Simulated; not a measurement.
# GaTe3W: one candidate of a structure search

Where does this trial cell of GaTe3W go when cell and atoms are let free?

Computed with an electronic-structure code (DFT PBE, scalar-relativistic, plane waves, PAW, unless a step's input says otherwise).

## (1) Starting point

The structure is cubic, space group Pm-3m (No. 221). The conventional cell has a = 4.933 Å, b = 4.933 Å, c = 4.933 Å, α = 90.00°, β = 90.00°, γ = 90.00°. Around Ga (site symmetry m-3m) lie 6 Te at 2.47 Å. Around Te (site symmetry 4/mmm) lie 2 Ga at 2.47 Å and 4 W at 3.49 Å. W (site symmetry m-3m) has 12 Te at 3.49 Å in its first shell of neighbours.

Structure file:

```
Ga Te W
1.0
     4.93256    0.00000    0.00000
     0.00000    4.93256    0.00000
     0.00000    0.00000    4.93256
Ga Te W
1 3 1
Cartesian
  2.4663 2.4663 2.4663
  2.4663 2.4663 0.0000
  0.0000 2.4663 2.4663
  2.4663 0.0000 2.4663
  0.0000 0.0000 0.0000
```

The cell is invented: species swapped into a database cell of BaFeO3 (Pm-3m, No. 221), with W on the Ba sites, Ga on the Fe sites and Te on the O sites. Its size is a rough estimate.

## (2) Probe: one point on a coarse mesh

input.yaml reads:

```yaml
crystal:
  lattice:
    - [4.93256313, 0.0, 0.0]
    - [0.0, 4.93256313, 0.0]
    - [0.0, 0.0, 4.93256313]
  atoms:
    - { symbol: Ga, position: [0.5, 0.5, 0.5] }
    - { symbol: Te, position: [0.5, 0.5, 0.0] }
    - { symbol: Te, position: [0.0, 0.5, 0.5] }
    - { symbol: Te, position: [0.5, 0.0, 0.5] }
    - { symbol: W, position: [0.0, 0.0, 0.0] }
basis:
  ecutwfc: 420
kpoints:
  mp_grid: { grid: [4, 4, 4] }
hamiltonian:
  xc: pbe
scf:
  occupations: { method: gaussian, width: 0.1 }
  lower_state_search: "off"
output:
  forces: true
  stress: true
  eigenvalues: true
```

The run is started by

```sh
> dft run input.yaml --threads 1 --pin off --max-ram 2560MiB --backend cpu --events-out ev --progress --plain --runs-dir out
```

Standard output, shortened:

```text
[...]
SCF converged after 8 iterations
Free energy (F): -35099.712372 eV
[...]
E sigma→0 (E₀):  -35099.697202 eV
Entropy (-TS):   -0.030340 eV (-6.068 meV/atom)
Fermi energy:    12.578023 eV
[...]
--- Forces (eV/Å), atoms counted from 1 ---
  atom   1  Ga     0.00000000    -0.00000000     0.00000000
  atom   2  Te     0.00000000     0.00000000    -0.00000000
  atom   3  Te     0.00000000     0.00000000    -0.00000000
  atom   4  Te     0.00000000    -0.00000000     0.00000000
  atom   5  W     -0.00000000    -0.00000000    -0.00000000
[...]
--- Stress (GPa, compression-positive) ---
       10.185950       0.000000       0.000000
        0.000000      10.185950       0.000000
       -0.000000       0.000000      10.185950
  P = ⅓ Tr σ = 10.1859 GPa (101.859 kbar)
--- Band table (eV; the first three rows and the last of 10) ---
[...]
```

Wall time 3.8 s (1 thread of Arm Neoverse V1, shared host); peak memory 0.4 GiB.

From the probe: pressure 10.2 GPa, largest force 0.00 eV/Å, gap on this mesh none (metal). A guess like this is first relaxed loosely on the coarse mesh.

## (3) A loose first relaxation

Edit input.yaml of step 2 so:

```diff
@@ -24 +24,6 @@
   eigenvalues: true
+relax:
+  adjacent_minimum: "off"
+  f_tol: 0.04
+  max_steps: 70
+  cell: { stress_tol: 0.4 }
```

The run is started by

```sh
> dft run input.yaml --threads 1 --pin off --max-ram 2560MiB --backend cpu --events-out ev --progress --plain --runs-dir out
```

Standard output:

```text
Warning: RAYON_NUM_THREADS=1 ignored (pool sized by the plan → 1); use --threads N
Engine: dft, aarch64-unknown-linux-gnu
Pseudopotentials: kind: paw
Pseudopotential: Ga, paw, valence charge 13, recommended cutoff 420 eV (normal), Ga.paw
Pseudopotential: Te, paw, valence charge 16, recommended cutoff 420 eV (normal), Te.paw
Pseudopotential: W, paw, valence charge 14, recommended cutoff 420 eV (normal), W.paw
Functional definition: PBE
  parameter kappa = 0.804
  parameter beta = 0.06672455060314922
  exchange = pbe_x(kappa = kappa, mu = beta*pi^2/3)
  correlation = pbe_c(beta = beta)
Crystal: 5 atoms, lattice volume = 120.010 Å³
Basis set: ecut = 420 eV, 2325 PW (Γ), exchange–correlation on 72×72×72 points (8 copies of the dense FFT grid, shifted against one another)
Bands: 45, of which v1, the nominal top of the filled ones, is band 38 counted from 1 (37 counted from 0)
Symmetry: 48 space group operations
Space group: Pm-3m (ITA 221), of the structure as read, at distance tolerance 4.9e-5 Å
k-points: 10 of 64
Non-local potential: Ga, projectors of the file, l = 0: 2, l = 1: 2, l = 2: 3, l = 3: 1
Non-local potential: Te, projectors of the file, l = 0: 2, l = 1: 2, l = 2: 2, l = 3: 2
Non-local potential: W, projectors of the file, l = 0: 3, l = 1: 2, l = 2: 2, l = 3: 1
PAW form: soft (Blöchl's): semilocal exchange-correlation on the pseudo side does not see the compensation charge
PAW one-centre angular grid: Ga, 590 points (default); XC on 64 Gauss nodes
PAW one-centre angular grid: Te, 590 points (default); XC on 64 Gauss nodes
PAW one-centre angular grid: W, 590 points (default); XC on 64 Gauss nodes
Initial density: superposition of atomic densities (neutral atoms: chi_scale 0, normalization atom), corrected by the library's trained network
Initial wavefunctions: pseudopotential atomic-orbital guess
Functional: x = pbe(κ = 0.804, μ = 0.2195149727645171), c = pbe(β = 0.06672455060314922)
SCF iter   1: F=—  HF=-35099.755523 eV  |F-HF|=—  |Δ(HF+E_count)|=         —  Δρ=1.51e-2  dr2=7.62e-1  ethr=1.77e-3  ⟨swp⟩=7.4  Hψ=1892  notcnv=0
preconditioner: auto → Kerker (q_TF=auto, 2.523 Å⁻¹)  [metal: Δε(μ)=0.026 eV  Ē_g=10.064 eV  σ=0.100 eV  W_gap=0.14  n_scr=26 (ndim 8)  ℏωp=20.6 eV  f_vac=0.000  D(μ)=6.87/eV (n_scr^D=80)]
SCF iter   2: F=—  HF=-35099.723276 eV  |F-HF|=—  |Δ(HF+E_count)|=   3.22e-2  Δρ=8.38e-3  dr2=2.02e-1  ethr=1.02e-3  ⟨swp⟩=1.0  Hψ=530  notcnv=0
SCF iter   3: F=—  HF=-35099.713214 eV  |F-HF|=—  |Δ(HF+E_count)|=   1.01e-2  Δρ=1.27e-3  dr2=1.65e-3  ethr=2.70e-4  ⟨swp⟩=1.1  Hψ=437  notcnv=0  defer=1
SCF iter   4: F=—  HF=-35099.712469 eV  |F-HF|=—  |Δ(HF+E_count)|=   7.44e-4  Δρ=7.64e-4  dr2=8.68e-4  ethr=2.19e-6  ⟨swp⟩=2.4  Hψ=630  notcnv=0  defer=1
SCF iter   5: F=—  HF=-35099.712396 eV  |F-HF|=—  |Δ(HF+E_count)|=   7.33e-5  Δρ=2.54e-4  dr2=1.26e-4  ethr=1.16e-6  ⟨swp⟩=2.0  Hψ=582  notcnv=0
SCF iter   6: F=—  HF=-35099.712390 eV  |F-HF|=—  |Δ(HF+E_count)|=   5.93e-6  Δρ=7.70e-5  dr2=1.55e-5  ethr=1.68e-7  ⟨swp⟩=2.3  Hψ=601  notcnv=0
SCF iter   7: F=—  HF=-35099.712372 eV  |F-HF|=—  |Δ(HF+E_count)|=   1.80e-5  Δρ=3.04e-5  dr2=3.64e-6  ethr=2.06e-8  ⟨swp⟩=2.8  Hψ=802  notcnv=0
SCF iter   8: F=-35099.712372 eV  HF=-35099.712372 eV  |F-HF|=2.87e-8  |Δ(HF+E_count)|=   6.56e-8  Δρ=7.02e-6  dr2=5.87e-8  ethr=1.33e-10  ⟨swp⟩=8.9  Hψ=1962  notcnv=0
SCF 1 converged in 8 iterations: F = -35099.712372 eV  dr2 = 5.87e-8
relax step   1: F+E_penalty+E_count = -35099.71237205 eV  Δ(F+E_penalty+E_count) = +0.000e0 eV  max|allowed force component| = 2.840e-29 eV/Å  Δτ_max = 0.0000 Å  P = +10.186 GPa  Ω = 120.010 Å³  (8 SCF iters, dr2 threshold 1.00e-7 eV, accepted)
Crystal: 5 atoms, lattice volume = 138.189 Å³
Basis set: ecut = 420 eV, 2721 PW (Γ), exchange–correlation on 72×72×72 points (8 copies of the dense FFT grid, shifted against one another)
Initial density: handed on by an earlier stage of this run
Initial wavefunctions: those handed on with the density
iter 1 solved again at ethr=1.36e-4 eV; its pass at ethr=3.10e-3 eV (dr2=1.02e-1 eV) is discarded
SCF iter   1: F=—  HF=-35100.204269 eV  |F-HF|=—  |Δ(HF+E_count)|=         —  Δρ=5.84e-3  dr2=1.02e-1  ethr=1.36e-4  ⟨swp⟩=1.7  Hψ=2441  notcnv=0
preconditioner: auto → Kerker (q_TF=auto, 2.464 Å⁻¹)  [metal: Δε(μ)=0.033 eV  Ē_g=9.246 eV  σ=0.100 eV  W_gap=0.18  n_scr=32 (ndim 8)  ℏωp=19.2 eV  f_vac=0.000  D(μ)=8.38/eV (n_scr^D=80)]
SCF iter   2: F=—  HF=-35100.198424 eV  |F-HF|=—  |Δ(HF+E_count)|=   5.85e-3  Δρ=3.61e-3  dr2=3.79e-2  ethr=1.36e-4  ⟨swp⟩=1.0  Hψ=450  notcnv=0
SCF iter   3: F=—  HF=-35100.194708 eV  |F-HF|=—  |Δ(HF+E_count)|=   3.72e-3  Δρ=8.42e-4  dr2=1.14e-3  ethr=5.06e-5  ⟨swp⟩=2.1  Hψ=513  notcnv=0
SCF iter   4: F=—  HF=-35100.194424 eV  |F-HF|=—  |Δ(HF+E_count)|=   2.84e-4  Δρ=2.52e-4  dr2=1.07e-4  ethr=1.52e-6  ⟨swp⟩=2.0  Hψ=622  notcnv=0
SCF iter   5: F=—  HF=-35100.194271 eV  |F-HF|=—  |Δ(HF+E_count)|=   1.53e-4  Δρ=1.23e-4  dr2=2.66e-5  ethr=1.42e-7  ⟨swp⟩=2.0  Hψ=646  notcnv=0
SCF iter   6: F=—  HF=-35100.194264 eV  |F-HF|=—  |Δ(HF+E_count)|=   6.72e-6  Δρ=2.36e-5  dr2=1.34e-6  ethr=3.55e-8  ⟨swp⟩=2.0  Hψ=667  notcnv=0
SCF iter   7: F=-35100.194264 eV  HF=-35100.194264 eV  |F-HF|=2.53e-9  |Δ(HF+E_count)|=   1.25e-7  Δρ=5.69e-6  dr2=8.26e-8  ethr=6.67e-10  ⟨swp⟩=7.4  Hψ=1974  notcnv=0
SCF 2 converged in 7 iterations: F = -35100.194264 eV  dr2 = 8.26e-8
relax step   2: F+E_penalty+E_count = -35100.19426415 eV  Δ(F+E_penalty+E_count) = -4.819e-1 eV  max|allowed force component| = 4.123e-29 eV/Å  Δτ_max = 0.0000 Å  P = -0.294 GPa  Ω = 138.189 Å³  energy of the carried Pulay correction = -4.394e-3 eV  (7 SCF iters, dr2 threshold 5.00e-7 eV, accepted)
Initial wavefunctions: pseudopotential atomic-orbital guess (no wavefunctions were taken with the density)
iter 1 solved again at ethr=1.89e-7 eV; its pass at ethr=3.10e-3 eV (dr2=1.42e-4 eV) is discarded
SCF iter   1: F=—  HF=-35100.193059 eV  |F-HF|=—  |Δ(HF+E_count)|=         —  Δρ=7.96e-4  dr2=2.58e-5  ethr=1.89e-7  ⟨swp⟩=3.3  Hψ=2962  notcnv=0
preconditioner: auto → Kerker (q_TF=auto, 2.464 Å⁻¹)  [metal: Δε(μ)=0.070 eV  Ē_g=9.262 eV  σ=0.100 eV  W_gap=0.35  n_scr=32 (ndim 8)  ℏωp=19.2 eV  f_vac=0.000  D(μ)=8.65/eV (n_scr^D=80)]
SCF iter   2: F=—  HF=-35100.196923 eV  |F-HF|=—  |Δ(HF+E_count)|=   3.86e-3  Δρ=4.05e-4  dr2=8.25e-6  ethr=3.44e-8  ⟨swp⟩=2.8  Hψ=758  notcnv=0
SCF iter   3: F=—  HF=-35100.198258 eV  |F-HF|=—  |Δ(HF+E_count)|=   1.34e-3  Δρ=2.84e-5  dr2=2.69e-7  ethr=1.10e-8  ⟨swp⟩=2.0  Hψ=598  notcnv=0
SCF iter   4: F=—  HF=-35100.198268 eV  |F-HF|=—  |Δ(HF+E_count)|=   9.56e-6  Δρ=8.13e-6  dr2=5.27e-8  ethr=3.59e-10  ⟨swp⟩=2.0  Hψ=612  notcnv=0
SCF iter   5: F=—  HF=-35100.198268 eV  |F-HF|=—  |Δ(HF+E_count)|=   1.27e-7  Δρ=2.75e-6  dr2=1.30e-8  ethr=7.03e-11  ⟨swp⟩=2.0  Hψ=608  notcnv=0
SCF iter   6: F=-35100.198268 eV  HF=-35100.198268 eV  |F-HF|=2.91e-10  |Δ(HF+E_count)|=   1.04e-8  Δρ=8.24e-7  dr2=1.71e-9  ethr=4.27e-12  ⟨swp⟩=3.9  Hψ=1628  notcnv=0
SCF 3 converged in 6 iterations: F = -35100.198268 eV  dr2 = 1.71e-9
relax step   3: F+E_penalty+E_count = -35100.19826811 eV  Δ(F+E_penalty+E_count) = -4.004e-3 eV  max|allowed force component| = 1.925e-29 eV/Å  Δτ_max = 0.0000 Å  P = -0.298 GPa  Ω = 138.189 Å³  stress off target by 2.98e-1 GPa  SCF on the basis re-selected at this cell (its energy is not comparable with the rows above)  (6 SCF iters)
basis re-selected at this cell: Δ(F+E_penalty+E_count) = -4.004e-3 eV, ΔP = -0.005 GPa vs the last step (what re-selecting the basis moved, of the pressure what is left beyond the Pulay correction that the steps carried, after the strain that the cell walked since its last selection, with what the two solves' SCF thresholds leave and, on support functions, any second-order correction that the steps lacked; it is no measure of the basis error at this ecutwfc). This SCF's stress stands 2.98e-1 GPa from its target on what of the cell is left free (relax.cell.stress_tol is 4.00e-1 GPa) and its largest allowed force component is 1.92e-29 eV/Å (relax.f_tol is 4.00e-2 eV/Å): within both
SCF converged after 6 iterations
Free energy (F): -35100.198268 eV
Harris-Foulkes:  -35100.198268 eV  (|F-HF|=2.91e-10)
Internal energy: -35100.155012 eV  (E = F + TS)
E sigma→0 (E₀):  -35100.176640 eV
Entropy (-TS):   -0.043256 eV (-8.651 meV/atom)
Fermi energy:    10.191033 eV
--- Per-component energies (eV) ---
  E_band       = -999.935090
  E_kinetic    = 1098.484882
  E_local      = -6819.293636  (includes V_loc(G=0)·N_el)
  E_nonlocal   = -501.840049
  E_hartree    = 3748.673094
  E_xc         = -702.461310
  E_vxc        = -600.719284  (∫ρ·V_xc dr)
  E_paw        = -24537.360036  (= ΣΔE_a)
  E_vpaw       = -1673.914012  (= ΣTr[D̂ρ^β])
  E_aug_tail   = -0.000713  (compensation charges beyond the density's cutoff)
  E_ewald      = -7386.357244
  E_smearing   = -0.043256  (= −TS)
  E_closure    = 0.000000  (closes the sum)
  Σ components = -35100.198268   (vs F -35100.198268, Δ=0.00e0)
--- Forces (eV/Å), atoms counted from 1 ---
  atom   1  Ga    -0.00000000     0.00000000    -0.00000000
  atom   2  Te    -0.00000000     0.00000000     0.00000000
  atom   3  Te     0.00000000     0.00000000    -0.00000000
  atom   4  Te    -0.00000000     0.00000000     0.00000000
  atom   5  W      0.00000000    -0.00000000     0.00000000
  max |Σ_I F_I| component: 7.20e-29 eV/Å
--- Stress (GPa, compression-positive) ---
       -0.298250       0.000000       0.000000
        0.000000      -0.298250      -0.000000
        0.000000      -0.000000      -0.298250
  P = ⅓ Tr σ = -0.2983 GPa (-2.983 kbar)
--- Band table (eV; the first three rows and the last of 10) ---
  k-point 0: bands = ["-64.4509", "-28.5918", "-28.5918", "-28.5918", "-26.7942", "-26.7815", "-26.7815", "-26.7720", "-26.7720", "-26.7720", "-26.7518", "-26.7518", "-26.7518", "-26.7441", "-26.7441", "-26.7354", "-26.7354", "-26.7354", "-26.7347", "-5.1113", "-5.1113", "-4.9186", "-4.9186", "-4.9186", "-3.2045", "0.1678", "0.1678", "4.7394", "4.7394", "4.7394", "6.6502", "9.2725", "9.2725", "9.2725", "9.6281", "9.6281", "9.6281", "9.8269", "9.8269", "9.8681", "9.8681", "9.8681", "10.3462", "15.3338", "15.3338"]
  k-point 1: bands = ["-64.4509", "-28.5919", "-28.5918", "-28.5918", "-26.7924", "-26.7825", "-26.7814", "-26.7720", "-26.7691", "-26.7691", "-26.7548", "-26.7548", "-26.7518", "-26.7440", "-26.7429", "-26.7359", "-26.7354", "-26.7353", "-26.7353", "-5.1110", "-5.0948", "-4.9214", "-4.9214", "-4.9186", "-2.9534", "-0.5114", "0.1983", "4.7640", "4.9056", "4.9056", "7.6484", "8.2660", "8.4668", "8.5278", "8.5278", "9.2020", "9.2020", "9.9004", "10.0159", "10.7845", "10.7845", "10.8813", "12.3578", "14.9744", "15.1885"]
  k-point 2: bands = ["-64.4509", "-28.5921", "-28.5918", "-28.5918", "-26.7899", "-26.7842", "-26.7814", "-26.7719", "-26.7620", "-26.7620", "-26.7618", "-26.7618", "-26.7518", "-26.7440", "-26.7409", "-26.7378", "-26.7355", "-26.7353", "-26.7353", "-5.1107", "-5.0792", "-4.9242", "-4.9242", "-4.9186", "-2.5213", "-1.3037", "0.2297", "5.0584", "5.1065", "5.1065", "6.7528", "7.7758", "8.0314", "8.0314", "8.8907", "8.8907", "9.9337", "10.0869", "11.3911", "11.4754", "11.4883", "11.4883", "11.7677", "14.0566", "15.0442"]
  k-point 9: bands = ["-64.4509", "-28.5919", "-28.5919", "-28.5919", "-26.7854", "-26.7854", "-26.7854", "-26.7625", "-26.7625", "-26.7625", "-26.7620", "-26.7620", "-26.7620", "-26.7388", "-26.7388", "-26.7388", "-26.7387", "-26.7339", "-26.7339", "-5.0521", "-5.0521", "-4.9301", "-4.9301", "-4.9301", "-1.0954", "-1.0954", "-1.0954", "0.8595", "5.9939", "5.9939", "5.9939", "8.5931", "10.1760", "10.1760", "10.1862", "10.1862", "10.1862", "10.2564", "10.2564", "11.1959", "11.1959", "11.1959", "13.2006", "13.2006", "13.2006"]
--- Relaxed structure (2 steps of the walk, 2 accepted, 1 SCFs on fresh bases) ---
  F+E_penalty+E_count = -35100.19826811 eV   max|allowed force component| = 1.925e-29 eV/Å   (the final SCF, on the basis selected at the relaxed cell)
  cell:  # Å, volume = 138.1886 Å³
    - [5.170002758463302, -1.5327192474081751e-33, 5.135813185032629e-34]
    - [-1.5327192474081751e-33, 5.170002758463302, 0.0]
    - [5.135813185032629e-34, 0.0, 5.170002758463302]
  atoms:
    - { symbol: Ga, position: [0.49999999999999994, 0.49999999999999994, 0.49999999999999994] }
    - { symbol: Te, position: [0.49999999999999994, 0.49999999999999994, -1.0691058840368783e-50] }
    - { symbol: Te, position: [3.839446271781989e-35, 0.49999999999999994, 0.49999999999999994] }
    - { symbol: Te, position: [0.49999999999999994, -1.911588715823685e-36, 0.49999999999999994] }
    - { symbol: W, position: [3.839446271781993e-35, -8.947862074068205e-37, -9.761304080801677e-36] }
```

Wall time 13 s (1 thread of Arm Neoverse V1, shared host); peak memory 0.42 GiB.

The steps of the relaxation:

```
step  energy from step 1 (eV/cell)  largest force component (eV/Å)  pressure (GPa)  volume (Å³)
   1                        0.0000                          0.0000           10.19       120.01
   2                       -0.4819                          0.0000           -0.29       138.19
   3                       -0.4859                          0.0000           -0.30       138.19
```

Step 1 is the start. Step 3 repeats the geometry before it on a plane-wave basis chosen anew for that cell, so its energy need not be comparable with the rows above.

|  | before | after | change |
| --- | --- | --- | --- |
| a (Å) | 4.933 | 5.170 | +4.8 % |
| b (Å) | 4.933 | 5.170 | +4.8 % |
| c (Å) | 4.933 | 5.170 | +4.8 % |
| volume (Å³/atom) | 24.00 | 27.64 | +15.1 % |
| shortest distance (Å) | 2.466 | 2.585 | +4.8 % |
| space group (0.01 Å) | Pm-3m | Pm-3m | same |

Forces and stress were held to the start's 48 operations: a distortion of lower symmetry was not tested.

[end of part 1 of 3]
